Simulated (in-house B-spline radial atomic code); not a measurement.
**Cm¹¹⁺: binding energies from hole states**

Wanted: ΔSCF binding energies of Cm¹¹⁺.

Method: Dirac-Hartree-Fock, average of configuration, Fermi nucleus, basis-set limit. Code: in-house B-spline radial atomic code version 1.

## 1. Starting point

* element: curium (Z = 96)
* charge: +11
* electrons: 85
* configuration: [Xe] 4f14 5d10 5f3 6s2 6p2
* Hamiltonian: Dirac-Coulomb
* nucleus: Fermi, rms radius 5.815 fm

Outer shells as boxes (Hund's rule):

[Xe] 4f14 5d10 5f3 6s2 6p2
```
[Xe] core
4f [↑↓][↑↓][↑↓][↑↓][↑↓][↑↓][↑↓]
5d [↑↓][↑↓][↑↓][↑↓][↑↓]
5f [↑ ][↑ ][↑ ][  ][  ][  ][  ]
6s [↑↓]
6p [↑ ][↑ ][  ]
```

The boxes draw the filling by Hund's rule, which heavy ions in jj coupling don't follow; these runs average over all states of the configuration.

Settings, as recorded:

```ini
Z = 96
electrons = 85.0
configuration = [Xe] 4f14 5d10 5f3 6s2 6p2
hamiltonian = dirac
method = hf
spin_polarised = False
nucleus = fermi
rms_radius = 5.815319278795736
mass_number = 247
atomic_mass = 247.070352678
speed_of_light = 137.035999084
```

The reference is known from an earlier run: -31293.841416 hartree in all. Up to eight levels, counted from the top:

```
orbital  occupation  energy (eV)  <r> (bohr)
  5p3/2           4      -431.20      0.7078
  5d3/2           4      -314.64      0.7700
  5d5/2           6      -302.79      0.7942
  6s1/2           2      -216.67       1.227
  6p1/2    0.666667      -191.42       1.304
  5f5/2     1.28571      -178.52      0.9740
  5f7/2     1.71429      -176.76      0.9871
  6p3/2     1.33333      -172.39       1.434
```

## 2. The 3d5/2 hole

In configurations, a minus sign after the shell means j = l − 1/2 and a plus sign j = l + 1/2; the count of electrons follows.

The settings differ from step 1 so:

```diff
@@ -1,4 +1,4 @@
 Z = 96
-electrons = 85.0
-configuration = [Xe] 4f14 5d10 5f3 6s2 6p2
+electrons = 84.0
+configuration = 1s2 2s2 2p6 3s2 3p6 3d-4 3d+5 4s2 4p6 4d10 4f14 5s2 5p6 5d10 5f3 6s2 6p2
 hamiltonian = dirac
```

Main fields of the result record, rounded:

```text
{
  "status": "converged",
  "iterations": 9,
  "energy [hartree]": {"total": -31138.9782017, "kinetic": 39041.3621077, "nuclear": -80493.3169227, "coulomb": 10797.933669, "exact_exchange": -484.957055726},
  "breit [hartree]": {"gaunt": 48.83905, "retardation": -5.111005, "frequency_dependence": -1.235079},
  "qed [hartree]": {"self_energy": 40.89273, "uehling": -10.9096, "wichmann_kroll": 0.6085582},
  "recoil [hartree]": 0.03891699,
  "total_with_corrections [hartree]": -31065.8546389,
  "orbitals [hartree, bohr; first row names the columns]": [
    ["name", "occ", "eps", "<r>"],
    ["1s1/2", 2.0, -4760.3094, 0.012807],
    ["2s1/2", 2.0, -920.79623, 0.052864],
    ["2p1/2", 2.0, -888.85404, 0.042597],
    ["2p3/2", 4.0, -714.25753, 0.053323],
    ["3s1/2", 2.0, -246.4601, 0.13747],
    ["3p1/2", 2.0, -232.11168, 0.12886],
    ["3p3/2", 4.0, -190.54534, 0.14796],
    ["3d3/2", 4.0, -168.46282, 0.12726],
    ["3d5/2", 5.0, -160.25013, 0.13355],
    ["4s1/2", 2.0, -72.33499, 0.29638],
    ["4p1/2", 2.0, -65.647234, 0.29383],
    ["4p3/2", 4.0, -54.354369, 0.32948],
    ["4d3/2", 4.0, -43.78036, 0.32352],
    ["4d5/2", 6.0, -41.661396, 0.33367],
    ["4f5/2", 6.0, -27.70702, 0.31737],
    ["4f7/2", 8.0, -27.072478, 0.323],
    ["5s1/2", 2.0, -22.809646, 0.60672],
    ["5p1/2", 2.0, -19.974263, 0.6264],
    ["5p3/2", 4.0, -17.082874, 0.69638],
    ["5d3/2", 4.0, -12.742054, 0.75207],
    ["5d5/2", 6.0, -12.272712, 0.77562],
    ["5f5/2", 1.2857, -7.5754083, 0.92753],
    ["5f7/2", 1.7143, -7.4914632, 0.94105],
    ["6s1/2", 2.0, -8.7928934, 1.1968],
    ["6p1/2", 0.66667, -7.8330383, 1.2663],
    ["6p3/2", 1.3333, -7.0781781, 1.3895]
  ],
  "sum_r [bohr^k]": {"-1": 838.6787, "1": 33.82389, "2": 24.9057},
  "energy_minus_base [hartree]": 154.863214,
  "energy_minus_base_with_corrections [hartree]": 154.620736
}
```

Run time: 1.4 s. Hardware: 1 thread, shared host.

energy_minus_base is the energy less that of the reference run.

## 3. The 4s hole

Settings, as recorded:

```ini
Z = 96
electrons = 84.0
configuration = 1s2 2s2 2p6 3s2 3p6 3d10 4s1 4p6 4d10 4f14 5s2 5p6 5d10 5f3 6s2 6p2
hamiltonian = dirac
method = hf
spin_polarised = False
nucleus = fermi
rms_radius = 5.815319278795736
mass_number = 247
atomic_mass = 247.070352678
speed_of_light = 137.035999084
```

Main fields:

```text
{
  "status": "converged",
  "iterations": 9,
  "energy [hartree]": {"total": -31224.3181618, "kinetic": 39077.9635655, "nuclear": -80684.9598196, "coulomb": 10870.9338995, "exact_exchange": -488.255807136},
  "breit [hartree]": {"gaunt": 49.00324, "retardation": -5.140449, "frequency_dependence": -1.240644},
  "qed [hartree]": {"self_energy": 40.71652, "uehling": -10.85888, "wichmann_kroll": 0.6058932},
  "recoil [hartree]": 0.03854629,
  "total_with_corrections [hartree]": -31151.193936,
  "orbitals [hartree, bohr; first row names the columns]": [
    ["name", "occ", "eps", "<r>"],
    ["1s1/2", 2.0, -4757.6159, 0.012807],
    ["2s1/2", 2.0, -917.86054, 0.052882],
    ["2p1/2", 2.0, -885.88891, 0.042601],
    ["2p3/2", 4.0, -711.48254, 0.053352],
    ["3s1/2", 2.0, -244.72293, 0.1379],
    ["3p1/2", 2.0, -230.21423, 0.12923],
    ["3p3/2", 4.0, -189.16392, 0.14838],
    ["3d3/2", 4.0, -166.45066, 0.12782],
    ["3d5/2", 6.0, -158.38488, 0.13342],
    ["4s1/2", 1.0, -72.051145, 0.29857],
    ["4p1/2", 2.0, -64.997241, 0.29525],
    ["4p3/2", 4.0, -53.853933, 0.33121],
    ["4d3/2", 4.0, -43.379794, 0.32562],
    ["4d5/2", 6.0, -41.336153, 0.33622],
    ["4f5/2", 6.0, -27.384855, 0.32064],
    ["4f7/2", 8.0, -26.835728, 0.32569],
    ["5s1/2", 2.0, -22.720077, 0.60786],
    ["5p1/2", 2.0, -19.915177, 0.62819],
    ["5p3/2", 4.0, -17.033404, 0.69824],
    ["5d3/2", 4.0, -12.698192, 0.75474],
    ["5d5/2", 6.0, -12.239735, 0.77795],
    ["5f5/2", 1.2857, -7.5519047, 0.93162],
    ["5f7/2", 1.7143, -7.4783431, 0.94383],
    ["6s1/2", 2.0, -8.7730231, 1.1993],
    ["6p1/2", 0.66667, -7.8196397, 1.2686],
    ["6p3/2", 1.3333, -7.0655893, 1.3921]
  ],
  "sum_r [bohr^k]": {"-1": 840.674, "1": 33.80061, "2": 24.99877},
  "energy_minus_base [hartree]": 69.523254,
  "energy_minus_base_with_corrections [hartree]": 69.2814394
}
```

Run time: 1.4 s. Hardware: 1 thread, shared host.

## 4. The 4p1/2 hole

The settings differ from step 3 so:

```diff
@@ -2,3 +2,3 @@
 electrons = 84.0
-configuration = 1s2 2s2 2p6 3s2 3p6 3d10 4s1 4p6 4d10 4f14 5s2 5p6 5d10 5f3 6s2 6p2
+configuration = 1s2 2s2 2p6 3s2 3p6 3d10 4s2 4p-1 4p+4 4d10 4f14 5s2 5p6 5d10 5f3 6s2 6p2
 hamiltonian = dirac
```

Main fields:

```text
{
  "status": "converged",
  "iterations": 9,
  "energy [hartree]": {"total": -31231.0528448, "kinetic": 39087.8778215, "nuclear": -80699.5985438, "coulomb": 10869.3316231, "exact_exchange": -488.663745591},
  "breit [hartree]": {"gaunt": 48.90958, "retardation": -5.132215, "frequency_dependence": -1.243839},
  "qed [hartree]": {"self_energy": 40.85802, "uehling": -10.89653, "wichmann_kroll": 0.6077272},
  "recoil [hartree]": 0.03879583,
  "total_with_corrections [hartree]": -31157.9113068,
  "orbitals [hartree, bohr; first row names the columns]": [
    ["name", "occ", "eps", "<r>"],
    ["1s1/2", 2.0, -4757.8452, 0.012807],
    ["2s1/2", 2.0, -918.00288, 0.052874],
    ["2p1/2", 2.0, -885.89945, 0.042605],
    ["2p3/2", 4.0, -711.57707, 0.053349],
    ["3s1/2", 2.0, -244.84594, 0.13777],
    ["3p1/2", 2.0, -230.13932, 0.12935],
    ["3p3/2", 4.0, -189.21395, 0.14838],
    ["3d3/2", 4.0, -166.45406, 0.1278],
    ["3d5/2", 6.0, -158.42149, 0.13341],
    ["4s1/2", 2.0, -71.723001, 0.29759],
    ["4p1/2", 1.0, -65.335303, 0.2961],
    ["4p3/2", 4.0, -54.026619, 0.33091],
    ["4d3/2", 4.0, -43.215422, 0.32589],
    ["4d5/2", 6.0, -41.397308, 0.33606],
    ["4f5/2", 6.0, -27.333352, 0.32069],
    ["4f7/2", 8.0, -26.862338, 0.3256],
    ["5s1/2", 2.0, -22.752315, 0.60819],
    ["5p1/2", 2.0, -19.878814, 0.62794],
    ["5p3/2", 4.0, -17.045293, 0.69802],
    ["5d3/2", 4.0, -12.687946, 0.75503],
    ["5d5/2", 6.0, -12.243815, 0.77778],
    ["5f5/2", 1.2857, -7.5495484, 0.93183],
    ["5f7/2", 1.7143, -7.4789488, 0.94372],
    ["6s1/2", 2.0, -8.7800457, 1.1986],
    ["6p1/2", 0.66667, -7.8124968, 1.2697],
    ["6p3/2", 1.3333, -7.0679177, 1.3917]
  ],
  "sum_r [bohr^k]": {"-1": 840.8273, "1": 33.79951, "2": 24.99359},
  "energy_minus_base [hartree]": 62.788571,
  "energy_minus_base_with_corrections [hartree]": 62.5640686
}
```

Run time: 1.4 s. Hardware: 1 thread, shared host.

## 5. The 4p3/2 hole

Settings, as recorded:

```ini
Z = 96
electrons = 84.0
configuration = 1s2 2s2 2p6 3s2 3p6 3d10 4s2 4p-2 4p+3 4d10 4f14 5s2 5p6 5d10 5f3 6s2 6p2
hamiltonian = dirac
method = hf
spin_polarised = False
nucleus = fermi
rms_radius = 5.815319278795736
mass_number = 247
atomic_mass = 247.070352678
speed_of_light = 137.035999084
```

Main fields:

```text
{
  "status": "converged",
  "iterations": 9,
  "energy [hartree]": {"total": -31242.0467186, "kinetic": 39131.4421174, "nuclear": -80763.797868, "coulomb": 10879.6525201, "exact_exchange": -489.343488005},
  "breit [hartree]": {"gaunt": 49.01472, "retardation": -5.133441, "frequency_dependence": -1.222688},
  "qed [hartree]": {"self_energy": 40.86233, "uehling": -10.9052, "wichmann_kroll": 0.6082913},
  "recoil [hartree]": 0.03865741,
  "total_with_corrections [hartree]": -31168.7840369,
  "orbitals [hartree, bohr; first row names the columns]": [
    ["name", "occ", "eps", "<r>"],
    ["1s1/2", 2.0, -4757.3417, 0.012807],
    ["2s1/2", 2.0, -917.71339, 0.052877],
    ["2p1/2", 2.0, -885.69564, 0.042601],
    ["2p3/2", 4.0, -711.2566, 0.053356],
    ["3s1/2", 2.0, -244.62446, 0.13781],
    ["3p1/2", 2.0, -230.05011, 0.12923],
    ["3p3/2", 4.0, -188.95455, 0.14856],
    ["3d3/2", 4.0, -166.27057, 0.12784],
    ["3d5/2", 6.0, -158.19287, 0.13344],
    ["4s1/2", 2.0, -71.644171, 0.29759],
    ["4p1/2", 2.0, -65.089595, 0.29531],
    ["4p3/2", 3.0, -53.986639, 0.33236],
    ["4d3/2", 4.0, -43.337093, 0.32583],
    ["4d5/2", 6.0, -41.192516, 0.33651],
    ["4f5/2", 6.0, -27.307035, 0.32117],
    ["4f7/2", 8.0, -26.726927, 0.32623],
    ["5s1/2", 2.0, -22.736257, 0.60865],
    ["5p1/2", 2.0, -19.909777, 0.62849],
    ["5p3/2", 4.0, -17.018259, 0.69762],
    ["5d3/2", 4.0, -12.693059, 0.75515],
    ["5d5/2", 6.0, -12.230672, 0.77852],
    ["5f5/2", 1.2857, -7.5462272, 0.93251],
    ["5f7/2", 1.7143, -7.4717773, 0.94486],
    ["6s1/2", 2.0, -8.777178, 1.199],
    ["6p1/2", 0.66667, -7.8182988, 1.2689],
    ["6p3/2", 1.3333, -7.0616447, 1.3928]
  ],
  "sum_r [bohr^k]": {"-1": 841.4962, "1": 33.78864, "2": 25.0026},
  "energy_minus_base [hartree]": 51.7946973,
  "energy_minus_base_with_corrections [hartree]": 51.6913386
}
```

Run time: 1.4 s. Hardware: 1 thread, shared host.

(Part 1 of 2 ends here.)
